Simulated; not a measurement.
# AlAsH6O2 (built from SMILES [AsH3].[OH][AlH][OH]): search for a transition state

Aim: find the saddle point of a four-centre ligand exchange that is to form Al1–As6, H2–H5 and break Al1–H2, H5–As6, prove it by its vibrations, and relax downhill on both sides to see what it joins.

The runs use an electronic-structure code, Gaussian basis; PBE0-D4, def2-SVP first, then def2-TZVP.

152 further runs of the same task are left out: 152 set aside as unsound or not needed.

## 1. Where the work starts

The guess: 10 atoms, charge 0, spin multiplicity 1.

Atoms are counted from 1 here; the program's logs count them from 0.

Bond lengths: Al1–H2 1.761 Å, Al1–O3 1.652 Å, Al1–O4 1.652 Å, Al1–As6 2.415 Å, O3–H7 0.945 Å, O4–H8 0.946 Å, As6–H9 1.545 Å, As6–H10 1.498 Å. Angles: H2–Al1–O3 103.8°, H2–Al1–O4 108.0°, H2–Al1–As6 72.5°, O3–Al1–O4 129.7°, O3–Al1–As6 110.7°, O4–Al1–As6 115.5°, Al1–O3–H7 175.5°, Al1–O4–H8 173.4°, Al1–As6–H9 142.5°, Al1–As6–H10 86.3°, H9–As6–H10 89.2°.

Geometry (Å):

```xyz
10
AlAsH6O2
Al   -0.6669    0.2548   -0.1778
H     0.0894   -0.9009   -1.2696
O    -0.8972    1.5925   -1.1188
O    -1.7438   -0.5672    0.7684
H     1.2292   -0.9314   -1.0680
As    1.6514    0.0558    0.4703
H    -1.1022    2.3489   -1.6467
H    -2.4388   -0.9824    1.2572
H     2.6283    0.3453    1.6311
H     1.2506   -1.2154    1.1537
```

Distances that are to change: Al1–As6 2.42 Å, H2–H5 1.16 Å, Al1–H2 1.76 Å, H5–As6 1.88 Å.

## 2. Constrained relaxation of the guess

hold/in.yaml reads:

```yaml
crystal:
  periodic: [false, false, false]
  atoms:
    - {symbol: Al, position_ang: [-0.666900, 0.254800, -0.177800]}
    - {symbol: H, position_ang: [0.089400, -0.900900, -1.269600]}
    - {symbol: O, position_ang: [-0.897200, 1.592500, -1.118800]}
    - {symbol: O, position_ang: [-1.743800, -0.567200, 0.768400]}
    - {symbol: H, position_ang: [1.229200, -0.931400, -1.068000]}
    - {symbol: As, position_ang: [1.651400, 0.055800, 0.470300]}
    - {symbol: H, position_ang: [-1.102200, 2.348900, -1.646700]}
    - {symbol: H, position_ang: [-2.438800, -0.982400, 1.257200]}
    - {symbol: H, position_ang: [2.628300, 0.345300, 1.631100]}
    - {symbol: H, position_ang: [1.250600, -1.215400, 1.153700]}
basis:
  gaussian: {orbitals: def2-SVP}
hamiltonian: {xc: pbe0, dispersion: d4}
relax: {f_tol: 0.04, max_steps: 150, escape_saddle: false, constraints: [{distance: [0, 5]}, {distance: [1, 4]}, {distance: [0, 1]}, {distance: [4, 5]}]}
```

Run with:

```
$ dft run in.yaml --threads 8 --pin off --events-out ev --progress --plain --max-ram 19148MiB
```

After this run come: A starting Hessian; Saddle search in the small basis; Saddle search in triple zeta; Vibrations at the point found; Relaxing after a step of 0.30 Å one way along the mode; Relaxing after a step of 0.30 Å the other way along the mode.

Q: Predict the outcome of this session. Wanted: imaginary mode; barrier from the start side; barrier from the end side; energy of the step; pairs that change; zero-point energy at the saddle.

**Answer**, as computed:

| quantity | value |
| --- | --- |
| imaginary mode | 1091i cm⁻¹ |
| barrier from the start side | 1.482 eV |
| barrier from the end side | 1.575 eV |
| energy of the step | -0.093 eV |
| pairs that change | H2–H5 formed, Al1–H2 broken, H5–As6 broken |
| zero-point energy at the saddle | 1.495 eV |

In words: One imaginary mode, 1091i cm⁻¹, makes this a first-order saddle. Going downhill both ways gives the intended start and end. At PBE0-D4/def2-TZVP the electronic barrier is 1.482 eV, about 58 kT at 298 K, and the step runs 0.093 eV downhill. With so stiff a mode tunnelling counts: Wigner's rough correction is a factor of 2.2 at 298 K. These are plain relaxations, not an intrinsic reaction coordinate. The ends are the nearest minima, not always the lowest complexes.

Timing: 160 of the runs behind this (inputs of 2 to 10 atoms) took 0.1 to 87 s of wall time each (median 1.4 s), on 8 threads of Arm Neoverse V1. Among them: PBE0-D4/def2-SVP (5 runs, 10 atoms), 0.75 to 36 s each; PBE0-D4/def2-TZVP relaxation (4 runs, 2 to 8 atoms), 0.15 to 12 s each; PBE0-D4/def2-TZVP vibrational analysis (7 runs, 2 to 10 atoms), 0.2 to 77 s each; PBE0-D4/def2-TZVP (2 runs, 10 atoms), 51 to 73 s each. The times give a sense of scale, and aren't a controlled comparison. The hosts were shared, and the program was a development build.
